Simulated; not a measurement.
Debugging a single point in a Gaussian basis of C3H7Si, SMILES [CH2][SiH2]C=C (unnamed code's Python interface).

`energy_c3h7si.py`:
```python
"""Single point of C3H7Si in a Gaussian basis."""

import sys

import dft as az
import numpy as np

params = {
    "basis": "6-31G*",
    "level": "MP2",
}

geometry = (
    az.Crystal.molecule()
    .atom("C", (-0.9927, 1.5195, -0.0086))
    .atom("Si", (0.5381, 0.7902, -0.4304))
    .atom("C", (0.675, -0.8507, 0.3513))
    .atom("C", (-0.0793, -1.8638, 0.2715))
    .atom("H", (-1.6156, 2.0304, -0.8196))
    .atom("H", (-1.3977, 1.5549, 0.9981))
    .atom("H", (1.6722, 1.6673, 0.0374))
    .atom("H", (0.684, 0.6649, -1.9067))
    .atom("H", (1.6154, -0.9451, 0.9975))
    .atom("H", (0.0477, -2.8096, 0.8126))
    .atom("H", (-1.0818, -1.815, -0.2824))
)

calc = (
    geometry.calculation()
    .basis(gaussian=params["basis"])
    .correlation(params["level"])
    .spin("collinear", total=1)
    .forces()
)
try:
    rep = calc.run(threads=1, pin="off").report
except az.DftError as error:
    sys.exit(f"{type(error).__name__}: {error}")

print("reference energy %16.6f eV" % rep["reference_energy_ev"])
print("total energy     %16.6f eV" % rep["etot"])
print("occupied (up, down):", rep["n_occupied"], " virtual:", rep["n_virtual"], " frozen:", rep["n_frozen"])

parts = rep["correlation"]
for name in ("random_phase", "coupled_cluster", "perturbative"):
    if name in parts:
        print(f"{name:16s} {parts[name]['energy']['hartree']:12.7f} Ha")
if "second_order" in parts:
    pair = parts["second_order"]
    print(f"MP2 same spin {pair['same_spin']['hartree']:.7f} Ha, opposite spin {pair['opposite_spin']['hartree']:.7f} Ha")

symbols = [site.symbol for site in geometry.cartesian_sites]
forces = np.array(rep["forces_ev_ang"])
print("largest force", round(float(np.linalg.norm(forces, axis=1).max()), 4), "eV/A, rms", round(float(np.sqrt((forces ** 2).mean())), 4))

charges = rep["charge_distribution"]
print("dipole moment", round(4.803205 * float(np.linalg.norm(charges["dipole_moment_e_ang"])), 3), "D")
print("Mulliken:", [(s, round(q, 3)) for s, q in zip(symbols, charges["mulliken_charges_e"])])
```

```console
$ python energy_c3h7si.py
reference energy    -11061.582375 eV
Traceback (most recent call last):
  File "energy_c3h7si.py", line 41, in <module>
    print("total energy     %16.6f eV" % rep["etot"])
                                         ~~~^^^^^^^^
KeyError: 'etot'
$ echo $?
1
```

What is wrong, and how is it mended?

The fault: the report has no such key (the free energy stands under free_energy_ev). The correction:

```diff
--- before
+++ after
@@ -40,3 +40,3 @@
 print("reference energy %16.6f eV" % rep["reference_energy_ev"])
-print("total energy     %16.6f eV" % rep["etot"])
+print("total energy     %16.6f eV" % rep["free_energy_ev"])
 print("occupied (up, down):", rep["n_occupied"], " virtual:", rep["n_virtual"], " frozen:", rep["n_frozen"])
```

With that change:

```console
$ python energy_c3h7si.py
reference energy    -11061.582375 eV
total energy        -11073.401235 eV
occupied (up, down): [12, 11]  virtual: [58, 59]  frozen: 8
MP2 same spin -0.0980965 Ha, opposite spin -0.3362386 Ha
largest force 6.943 eV/A, rms 1.9225
dipole moment 0.999 D
Mulliken: [('C', -0.543), ('Si', 0.576), ('C', -0.324), ('C', -0.322), ('H', 0.179), ('H', 0.192), ('H', -0.118), ('H', -0.112), ('H', 0.16), ('H', 0.163), ('H', 0.147)]
```

Notes:
- Total energies depend on the basis set; only differences at equal settings carry meaning.
- The geometry is a force-field or estimated start, not a minimum of this method, and the basis set is short of its limit.
- The species is open-shell (spin multiplicity 2).
- Hardware and time: 4 s on 1 thread of Arm Neoverse V2 (shared host), peak memory 0.26 GiB.

(Lines on the test bed's own set-up are left out of the output.)
